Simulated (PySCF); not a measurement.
# InHF2 (SMILES [F][InH][F]): NEVPT2(2,2)/def2-SVP (core potential)

What is the vertical singlet–triplet gap of InHF2 at NEVPT2(2,2)/def2-SVP (core potential)? Input form: a Python script.

Program for the calculation: PySCF 2.14.0.

3 further runs of the same task are left out: 3 that didn't finish.

## (1) The system as given

InHF2: 4 atoms, total charge 0, spin state singlet. SMILES: `[F][InH][F]`. Geometry: relaxed at PBE0-D4/def2-TZVP.

Bond lengths: F1–In2 1.935 Å, In2–F3 1.935 Å, In2–H4 1.681 Å. Angles: F1–In2–F3 106.8°, F1–In2–H4 126.6°, F3–In2–H4 126.6°.

## (2) The energy at NEVPT2(2,2)/def2-SVP (core potential)

input.py

```python
import numpy
from pyscf import gto, scf, mp, mcscf, mrpt

mol = gto.M(
    atom=[
    ('F', (-1.694300, -0.668800, 0.241700)),
    ('In', (0.043800, 0.113800, -0.088400)),
    ('F', (1.340800, -1.004700, 0.811200)),
    ('H', (0.365400, 1.499400, -0.984800)),
],
    basis='def2-svp',
    ecp={'In': 'def2-svp'},
    charge=0,
    max_memory=1860,
    spin=0,
    verbose=3,
)

calc0 = scf.RHF(mol)
calc0.conv_tol = 1e-10
calc0.kernel()
if not calc0.converged:
    calc0 = calc0.newton().run(calc0.mo_coeff, calc0.mo_occ)

pt = mp.MP2(scf.addons.convert_to_uhf(calc0)).run()
noons, natorbs = mcscf.addons.make_natural_orbitals(pt)
print('natural occupations', numpy.round(noons[:40], 4))
cas = mcscf.CASSCF(calc0, 2, 2)
cas.fix_spin_(ss=0.0)
cas.natorb = True
cas.kernel(natorbs)
e_pt2 = mrpt.NEVPT(cas).kernel()
e_final = cas.e_tot + e_pt2
print(f'total energy: {e_final:.8f} hartree')
```

On the command line:

```
$ OMP_NUM_THREADS=1 python input.py
```

Output:

```text
converged SCF energy = -388.538998016594
E(UMP2) = -389.022955211828  E_corr = -0.483957195234225
E(SCS-UMP2) = -389.004775170372  E_corr = -0.46577715377853
natural occupations [1.9999 1.9999 1.9997 1.9995 1.9995 1.9994 1.9977 1.9975 1.9975 1.9973
 1.997  1.9889 1.9887 1.9766 1.9743 1.9737 1.9733 1.9722 1.9676 1.9653
 0.0368 0.0252 0.0246 0.0227 0.0187 0.0167 0.0099 0.0098 0.0093 0.0056
 0.0049 0.0041 0.0036 0.0036 0.0035 0.0034 0.0034 0.0032 0.0031 0.0031]
CASSCF energy = -388.557784796812
CASCI E = -388.557784796812  E(CI) = -2.27255127794740  S^2 = 0.0000000
Sr    (-1)',   E = 0.00000000000060
Si    (+1)',   E = 0.00000000000049
Sijrs (0)  ,   E = -0.36521686047886
Sijr  (+1) ,   E = -0.00932643376990
Srsi  (-1) ,   E = -0.03165701678753
Srs   (-2) ,   E = -0.00472588114403
Sij   (+2) ,   E = -0.00055169802331
Sir   (0)' ,   E = -0.05084828492890
Nevpt2 Energy = -0.462326175131432
total energy: -389.02011097 hartree
```

Run time: 5.7 s. Hardware: 1 thread of Intel Xeon 6975P-C (Granite Rapids), shared host; peak memory 0.17 GiB.

## (3) The triplet at the same level

job.py

```python
import numpy
from pyscf import gto, scf, mp, mcscf, mrpt

system = gto.Mole()
system.atom = [
    ('F', (-1.694300, -0.668800, 0.241700)),
    ('In', (0.043800, 0.113800, -0.088400)),
    ('F', (1.340800, -1.004700, 0.811200)),
    ('H', (0.365400, 1.499400, -0.984800)),
]
system.spin = 2
system.ecp = {'In': 'def2-svp'}
system.max_memory = 1860
system.charge = 0
system.verbose = 3
system.basis = 'def2-svp'
system.build()

hf = scf.ROHF(system)
hf.conv_tol = 1e-10
hf.kernel()
if not hf.converged:
    hf = hf.newton().run(hf.mo_coeff, hf.mo_occ)

pt = mp.MP2(scf.addons.convert_to_uhf(hf)).run()
noons, natorbs = mcscf.addons.make_natural_orbitals(pt)
print('natural occupations', numpy.round(noons[:40], 4))
cas = mcscf.CASSCF(hf, 2, 2)
cas.fix_spin_(ss=2.0)
cas.natorb = True
cas.kernel(natorbs)
e_pt2 = mrpt.NEVPT(cas).kernel()
e_final = cas.e_tot + e_pt2
print('Final energy', e_final)
```

On the command line:

```
$ OMP_NUM_THREADS=1 python job.py
```

Output:

```text
converged SCF energy = -388.300049085094
E(UMP2) = -388.775464583541  E_corr = -0.475415498446539
E(SCS-UMP2) = -388.751873409758  E_corr = -0.451824324664081
natural occupations [1.9999 1.9999 1.9997 1.9995 1.9994 1.9994 1.9973 1.9973 1.9973 1.9971
 1.9969 1.9887 1.9886 1.9738 1.9722 1.9718 1.9709 1.9683 1.9642 1.0055
 0.9969 0.0277 0.0271 0.0267 0.0191 0.0188 0.0172 0.0102 0.01   0.005
 0.0039 0.0037 0.0036 0.0036 0.0035 0.0034 0.0033 0.0032 0.0032 0.0031]
CASSCF energy = -388.300049085007
CASCI E = -388.300049085007  E(CI) = -1.23507637999563  S^2 = 2.0000000
Sr    (-1)',   E = -0.00000000003517
Si    (+1)',   E = -0.00000000000354
Sijrs (0)  ,   E = -0.41379140492956
Sijr  (+1) ,   E = -0.03000448918990
Srsi  (-1) ,   E = -0.02681278878698
Srs   (-2) ,   E = -0.00115329782934
Sij   (+2) ,   E = -0.00009791869437
Sir   (0)' ,   E = -0.00660532306425
Nevpt2 Energy = -0.478465222533107
Final energy -388.7785143075397
```

Wall time 2 s (1 thread of Intel Xeon 6975P-C (Granite Rapids), shared host); peak memory 0.17 GiB.

## (4) Outcome

Level: NEVPT2(2,2)/def2-SVP (core potential).

| quantity | value |
| --- | --- |
| singlet: total energy | -389.02011 Eh |
| singlet: dipole moment (Hartree–Fock density) | 3.91 D |
| singlet: HOMO energy (Hartree–Fock orbitals) | -13.60 eV |
| singlet: LUMO energy (Hartree–Fock orbitals) | 0.83 eV |
| singlet: HOMO–LUMO gap (Hartree–Fock orbitals) | 14.43 eV |
| triplet: total energy | -388.77851 Eh |
| triplet: dipole moment (Hartree–Fock density) | 6.48 D |
| vertical energy of the triplet above the singlet | 6.574 eV |

What this shows: At this shape the triplet lies 6.57 eV (634 kJ/mol) above the singlet.
